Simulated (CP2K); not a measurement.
**C2H9AlSn (SMILES [CH3][Al]([CH3])[SnH3]): PM6**

What is the vertical singlet–triplet gap of C2H9AlSn at PM6? 

Program for the calculation: CP2K 2026.2.

4 further runs of the same task are left out: 1 that didn't finish, 3 set aside as unsound or not needed.

### Step 1. Starting point

C2H9AlSn has 13 atoms, charge 0, and is taken as a singlet. As SMILES, `[CH3][Al]([CH3])[SnH3]`. The shape comes from a force field and isn't a relaxed structure.

Bond lengths: C1–Al2 1.931 Å, Al2–C3 1.961 Å, Al2–Sn4 2.602 Å, C1–H5 1.153 Å, C1–H6 1.159 Å, C1–H7 1.121 Å, C3–H8 1.097 Å, C3–H9 1.124 Å, C3–H10 1.127 Å, Sn4–H11 1.789 Å, Sn4–H12 1.792 Å, Sn4–H13 1.653 Å. Some angles: C1–Al2–C3 119.4°, C1–Al2–Sn4 121.2°, C3–Al2–Sn4 119.4°, Al2–C1–H5 111.3°, Al2–C1–H6 111.8°, Al2–C1–H7 113.1°, Al2–C3–H8 113.1°, Al2–C3–H9 112.6°, Al2–C3–H10 111.6°, Al2–Sn4–H11 109.0°.

### Step 2. Energy and gradient at PM6

The input, molecule.pdb:

```
HETATM    1 C    MOL A   1      -0.533   1.836  -0.780  1.00  0.00           C
HETATM    2 Al   MOL A   1       0.073   0.212   0.072  1.00  0.00          AL
HETATM    3 C    MOL A   1       1.380   0.320   1.530  1.00  0.00           C
HETATM    4 Sn   MOL A   1      -0.747  -2.122  -0.736  1.00  0.00          SN
HETATM    5 H    MOL A   1      -1.313   1.614  -1.600  1.00  0.00           H
HETATM    6 H    MOL A   1      -1.070   2.540  -0.032  1.00  0.00           H
HETATM    7 H    MOL A   1       0.300   2.428  -1.240  1.00  0.00           H
HETATM    8 H    MOL A   1       1.031   0.925   2.376  1.00  0.00           H
HETATM    9 H    MOL A   1       1.659  -0.690   1.936  1.00  0.00           H
HETATM   10 H    MOL A   1       2.337   0.811   1.194  1.00  0.00           H
HETATM   11 H    MOL A   1      -1.985  -1.896  -2.007  1.00  0.00           H
HETATM   12 H    MOL A   1      -1.582  -2.938   0.624  1.00  0.00           H
HETATM   13 H    MOL A   1       0.470  -3.075  -1.323  1.00  0.00           H
END
```

The input, mol.inp:

```
&FORCE_EVAL
  METHOD QUICKSTEP
  &DFT
    CHARGE 0
    MULTIPLICITY 1
    &QS
      METHOD PM6
      EPS_DEFAULT 1.0E-10
      &SE
        &COULOMB
          CUTOFF [angstrom] 50
          RC_RANGE [angstrom] 0
        &END COULOMB
        &EXCHANGE
          CUTOFF [angstrom] 50
          RC_RANGE [angstrom] 0
        &END EXCHANGE
      &END SE
    &END QS
    &POISSON
      PERIODIC NONE
      POISSON_SOLVER ANALYTIC
    &END POISSON
    &SCF
      SCF_GUESS ATOMIC
      EPS_SCF 1.0E-06
      MAX_SCF 100
      ADDED_MOS 8
      &DIAGONALIZATION
        ALGORITHM STANDARD
      &END DIAGONALIZATION
      &MIXING
        METHOD DIRECT_P_MIXING
        ALPHA 0.4
      &END MIXING
    &END SCF
    ! extra output
    &PRINT
      &MOMENTS
        PERIODIC F
        REFERENCE COM
        MAX_MOMENT 1
      &END MOMENTS
      &MO ON
        ENERGIES T
        OCCUPATION_NUMBERS T
        NDIGITS 6
        &EACH
          QS_SCF 0
        &END EACH
        ADD_LAST NUMERIC
      &END MO
      &HIRSHFELD OFF
      &END HIRSHFELD
    &END PRINT
  &END DFT
  ! atoms, cell and kinds
  &SUBSYS
    &CELL
      ABC [angstrom] 12.3 13.6 12.4
      PERIODIC NONE
    &END CELL
    &TOPOLOGY
      COORD_FILE_NAME molecule.pdb
      COORD_FILE_FORMAT PDB
      CONN_FILE_FORMAT OFF
      &CENTER_COORDINATES
      &END CENTER_COORDINATES
    &END TOPOLOGY
  &END SUBSYS
  ! extra output
  &PRINT
    &FORCES ON
    &END FORCES
  &END PRINT
&END FORCE_EVAL

&GLOBAL
  PROJECT mol
  RUN_TYPE ENERGY_FORCE
  PRINT_LEVEL MEDIUM
&END GLOBAL
```

Command:

```sh
OMP_NUM_THREADS=1 cp2k.psmp -i mol.inp -o mol.out
```

What it wrote:

```text
CP2K| version string:                                       CP2K version 2026.2
 CP2K| Input file name                                                   mol.inp

 GLOBAL| Basis set file name                                           BASIS_SET
 GLOBAL| Potential file name                                           POTENTIAL
 GLOBAL| Coordinate file name                                       molecule.pdb
 GLOBAL| Method name                                                        CP2K
 GLOBAL| Project name                                                        mol
 GLOBAL| Run type                                                   ENERGY_FORCE
 GLOBAL| FFT library                                                       FFTW3
 GLOBAL| Diagonalization library                                       ScaLAPACK
 GLOBAL| Global print level                                               MEDIUM
 GLOBAL| Total number of message passing processes                             1
 GLOBAL| Number of threads for this process                                    1
 GLOBAL| CPU model name                                                  UNKNOWN

 CELL| Volume [angstrom^3]:                                          2074.272000
 CELL| Vector a [angstrom]:      12.300     0.000     0.000   |a| =    12.300000
 CELL| Vector b [angstrom]:       0.000    13.600     0.000   |b| =    13.600000
 CELL| Vector c [angstrom]:       0.000     0.000    12.400   |c| =    12.400000
 CELL| Angle (b,c), alpha [degree]:                                    90.000000
 CELL| Angle (a,c), beta  [degree]:                                    90.000000
 CELL| Angle (a,b), gamma [degree]:                                    90.000000
 CELL| Numerically orthorhombic:                                             YES
 CELL| Periodicity                                                          NONE

                                   2008 - 2015

 SEMIEMPIRICAL|                             Coulomb Integral cutoff/taper values
 SEMIEMPIRICAL| Cutoff [a.u.]                                             94.486
 SEMIEMPIRICAL| Taper  [a.u.]                                             94.486
 SEMIEMPIRICAL| Range  [a.u.]                                              0.000

 SEMIEMPIRICAL|                            Exchange Integral cutoff/taper values
 SEMIEMPIRICAL| Cutoff [a.u.]                                             94.486
 SEMIEMPIRICAL| Taper  [a.u.]                                             94.486
 SEMIEMPIRICAL| Range  [a.u.]                                              0.000

 ATOMIC KIND INFORMATION

  1. Atomic kind: C                                     Number of atoms:       2

     Orbital Basis Set                                             Carbon_STO-6G

       Number of orbital shell sets:                                           2
       Number of orbital shells:                                               2
       Number of primitive Cartesian functions:                               12
       Number of Cartesian basis functions:                                    4
       Number of spherical basis functions:                                    4
       Norm type:                                                              2

     AE Potential information for                                         Carbon
       Gaussian exponent of the core charge distribution:               3.373250
       Electronic configuration (s p d ...):                       2   2   0   0

  2. Atomic kind: AL                                    Number of atoms:       1

     Orbital Basis Set                                          Aluminium_STO-6G

       Number of orbital shell sets:                                           3
       Number of orbital shells:                                               3
       Number of primitive Cartesian functions:                               18
       Number of Cartesian basis functions:                                   10
       Number of spherical basis functions:                                    9
       Norm type:                                                              2

     AE Potential information for                                      Aluminium
       Gaussian exponent of the core charge distribution:               1.436369
       Electronic configuration (s p d ...):                       2   1   0   0

  3. Atomic kind: SN                                    Number of atoms:       1

     Orbital Basis Set                                                Tin_STO-6G

       Number of orbital shell sets:                                           2
       Number of orbital shells:                                               2
       Number of primitive Cartesian functions:                               12
       Number of Cartesian basis functions:                                    4
       Number of spherical basis functions:                                    4
       Norm type:                                                              2

     AE Potential information for                                            Tin
       Gaussian exponent of the core charge distribution:               1.005986
       Electronic configuration (s p d ...):                       2   2   0   0

  4. Atomic kind: H                                     Number of atoms:       9

     Orbital Basis Set                                           Hydrogen_STO-6G

       Number of orbital shell sets:                                           1
       Number of orbital shells:                                               1
       Number of primitive Cartesian functions:                                6
       Number of Cartesian basis functions:                                    1
       Number of spherical basis functions:                                    1
       Norm type:                                                              2

     AE Potential information for                                       Hydrogen
       Gaussian exponent of the core charge distribution:              12.500000
       Electronic configuration (s p d ...):                       1   0   0   0

 MOLECULE KIND INFORMATION

 All atoms are their own molecule, skipping detailed information

 TOTAL NUMBERS AND MAXIMUM NUMBERS

  Total number of            - Atomic kinds:                                   4
                             - Atoms:                                         13
                             - Shell sets:                                    18
                             - Shells:                                        18
                             - Primitive Cartesian functions:                108
                             - Cartesian basis functions:                     31
                             - Spherical basis functions:                     30

  Maximum angular momentum of the orbital basis functions:                     2

 MODULE QUICKSTEP: ATOMIC COORDINATES IN ANGSTROM

   Atom Kind Element         X             Y             Z       Z(eff)     Mass
      1    1 C     6      5.441000      8.903500      5.235500   4.0000  12.0107
      2    2 AL   13      6.047000      7.279500      6.087500   3.0000  26.9815
      3    1 C     6      7.354000      7.387500      7.545500   4.0000  12.0107
      4    3 SN   50      5.227000      4.945500      5.279500   4.0000 118.7100
      5    4 H     1      4.661000      8.681500      4.415500   1.0000   1.0079
      6    4 H     1      4.904000      9.607500      5.983500   1.0000   1.0079
[... 5 lines of this table left out ...]
     12    4 H     1      4.392000      4.129500      6.639500   1.0000   1.0079
     13    4 H     1      6.444000      3.992500      4.692500   1.0000   1.0079

 SCF PARAMETERS         Density guess:                                    ATOMIC
                        --------------------------------------------------------
                        max_scf:                                             100
                        max_scf_history:                                       0
                        max_diis:                                              4
                        --------------------------------------------------------
                        eps_scf:                                        1.00E-06
                        eps_scf_history:                                0.00E+00
                        eps_diis:                                       1.00E-01
                        eps_eigval:                                     1.00E-05
                        --------------------------------------------------------
                        level_shift [a.u.]:                             0.000000
                        added MOs                                         8    0
                        --------------------------------------------------------
                        Mixing method:                           DIRECT_P_MIXING
                        --------------------------------------------------------
                        No outer SCF

 PW_GRID| Information for grid number                                          1
 PW_GRID| Cutoff [a.u.]                                                      1.0
 PW_GRID| spherical cutoff:                                                   NO
 PW_GRID|   Bounds   1             -6       5                Points:          12
 PW_GRID|   Bounds   2             -6       5                Points:          12
 PW_GRID|   Bounds   3             -6       5                Points:          12
 PW_GRID| Volume element (a.u.^3)   8.101         Volume (a.u.^3)     13997.8815
 PW_GRID| Grid span                                                    FULLSPACE

 POISSON| Solver                                                        ANALYTIC
 POISSON| Periodicity                                                       NONE

 Extrapolation method: initial_guess

 Number of electrons:                                                         24
 Number of occupied orbitals:                                                 12
 Number of molecular orbitals:                                                20

 Number of orbital functions:                                                 30
 Number of independent orbital functions:                                     30

 SCF WAVEFUNCTION OPTIMIZATION

  Step     Update method      Time    Convergence         Total energy    Change
  ------------------------------------------------------------------------------
     1 P_Mix/Diag. 0.40E+00    0.0     0.76792281       -11.4497898491 -1.14E+01
     2 P_Mix/Diag. 0.40E+00    0.0     0.46436726       -13.6537514075 -2.20E+00
     3 P_Mix/Diag. 0.40E+00    0.0     0.28026322       -15.2904641765 -1.64E+00
     4 P_Mix/Diag. 0.40E+00    0.0     0.16910215       -16.3879315745 -1.10E+00
     5 P_Mix/Diag. 0.40E+00    0.0     0.10206110       -17.0888723789 -7.01E-01
     6 P_Mix/Diag. 0.40E+00    0.0     0.06163559       -17.5251277497 -4.36E-01
     7 DIIS/Diag.  0.44E-02    0.0     0.04676249       -17.7927273212 -2.68E-01
     8 DIIS/Diag.  0.92E-03    0.0     0.00694271       -18.2033019337 -4.11E-01
     9 DIIS/Diag.  0.26E-02    0.0     0.00961379       -18.2032449213  5.70E-05
    10 DIIS/Diag.  0.30E-03    0.0     0.00162788       -18.2033109060 -6.60E-05
    11 DIIS/Diag.  0.13E-03    0.0     0.00082579       -18.2033128426 -1.94E-06
    12 DIIS/Diag.  0.16E-04    0.0     0.00004940       -18.2033131592 -3.17E-07
    13 DIIS/Diag.  0.42E-05    0.0     0.00001166       -18.2033131638 -4.63E-09
    14 DIIS/Diag.  0.10E-05    0.0     0.00000337       -18.2033131642 -3.79E-10
    15 DIIS/Diag.  0.35E-06    0.0     0.00000044       -18.2033131642 -2.70E-11

  *** SCF run converged in    15 steps ***

  Core-core repulsion energy [eV]:                           1203.66519520801603
  Core Hamiltonian energy [eV]:                              -773.01849064410408
  Two-electron integral energy [eV]:                        -1851.96809307416606
  Electronic energy [eV]:                                   -1699.00253718118711

  Total energy [eV]:                                         -495.33734197317119

  Atomic reference energy [eV]:                               492.76031074423662
  Heat of formation [kcal/mol]:                               -59.42775662759357

 MO| EIGENVALUES AND OCCUPATION NUMBERS
 MO|
 MO|  Index      Eigenvalue [a.u.]        Eigenvalue [eV]             Occupation
 MO|      1              -0.864111             -23.513664               2.000000
 MO|      2              -0.850644             -23.147211               2.000000
 MO|      3              -0.651502             -17.728266               2.000000
 MO|      4              -0.492509             -13.401852               2.000000
 MO|      5              -0.488908             -13.303862               2.000000
 MO|      6              -0.486382             -13.235120               2.000000
[... 12 lines of this table left out ...]
 MO|     19               0.197816               5.382835               0.000000
 MO|     20               0.220019               5.987026               0.000000
 MO| Sum:                                                              24.000000
 MO| E(Fermi):           -0.340618 a.u.         -9.268678 eV
 MO| Band gap:            0.391047 a.u.         10.640922 eV

 POPULATION ANALYSIS

  # Atom   Element   Kind        Atomic population                    Net charge
       1      C         1                 4.702610                     -0.702610
       3      C         1                 4.714608                     -0.714608
       2      AL        2                 2.364333                      0.635667
       4      SN        3                 4.332572                     -0.332572
       5      H         4                 0.839148                      0.160852
       6      H         4                 0.835544                      0.164456
[... 5 lines of this table left out ...]
      12      H         4                 0.953637                      0.046363
      13      H         4                 0.946992                      0.053008
 # Total charge                          24.000000                     -0.000000

 SE_DIPOLE| Dipole type                                             non-periodic
 SE_DIPOLE| Moment [a.u.]          -0.03898822      -0.29363967      -0.06770243
 SE_DIPOLE| Moment [Debye]         -0.09909816      -0.74635751      -0.17208239
 SE_DIPOLE| Derivative [a.u.]       0.00000000       0.00000000       0.00000000

 ENERGY| Total FORCE_EVAL ( QS ) energy [hartree]            -18.203313164238345

 FORCES| Atomic forces [hartree/bohr]
 FORCES|   Atom     x               y               z               |f|
 FORCES|      1 -2.98318819E-02  2.65217383E-02 -1.18526232E-02   4.16392658E-02
 FORCES|      2 -4.87220463E-02 -1.70967580E-01 -5.09037859E-02   1.84918757E-01
 FORCES|      3  1.74823314E-02 -6.03381920E-03  5.03918676E-03   1.91685234E-02
 FORCES|      4  6.72624623E-03  1.79661754E-01  7.10846911E-02   1.93330343E-01
 FORCES|      5  2.12045453E-02  3.50625720E-03  2.02119828E-02   2.95034037E-02
 FORCES|      6  1.66518606E-02 -2.13955085E-02 -1.71116477E-02   3.20602672E-02
[... 6 lines of this table left out ...]
 FORCES|     13  1.84138129E-02 -1.29619434E-02 -7.50220464E-03   2.37352809E-02
 FORCES| Sum    -1.38777878E-16  1.31838984E-16 -4.23272528E-16
 FORCES| Total atomic force                                       4.64543271E-16

 MEMORY| Estimated peak process memory [MiB]                                 138

 -------------------------------------------------------------------------------
 ----                             MULTIGRID INFO                            ----
 -------------------------------------------------------------------------------
 total grid count     :          2352              cutoff [a.u.]            1.00

 -------------------------------------------------------------------------------
 -                                                                             -
 -                                T I M I N G                                  -
 -                                                                             -
 -------------------------------------------------------------------------------
 SUBROUTINE                       CALLS  ASD         SELF TIME        TOTAL TIME
                                MAXIMUM       AVERAGE  MAXIMUM  AVERAGE  MAXIMUM
 CP2K                                 1  1.0    0.003    0.003    0.030    0.030
 qs_forces                            1  2.0    0.000    0.000    0.023    0.023
 qs_energies                          1  3.0    0.000    0.000    0.021    0.021
 scf_env_do_scf                       1  4.0    0.000    0.000    0.019    0.019
 scf_env_do_scf_inner_loop           15  5.0    0.000    0.000    0.019    0.019
 qs_scf_new_mos                      15  6.0    0.000    0.000    0.013    0.013
 calculate_dm_sparse                 15  7.0    0.000    0.000    0.007    0.007
 cp_dbcsr_plus_fm_fm_t               15  8.0    0.000    0.000    0.007    0.007
 rebuild_ks_matrix                   16  6.8    0.000    0.000    0.006    0.006
 build_se_fock_matrix                16  7.8    0.000    0.000    0.006    0.006
 dbcsr_multiply_generic              15  9.0    0.000    0.000    0.005    0.005
 qs_ks_update_qs_env                 15  6.0    0.000    0.000    0.005    0.005
 build_fock_matrix_coulomb           16  8.8    0.002    0.002    0.004    0.004
 make_m2s                            30 10.0    0.000    0.000    0.003    0.003
 qs_init_subsys                       1  2.0    0.000    0.000    0.003    0.003
 -------------------------------------------------------------------------------

 -------------------------------------------------------------------------------
```

It took 0.22 s on 1 thread of Arm Neoverse V2, shared host.

(Continued in part 2 of 2.)
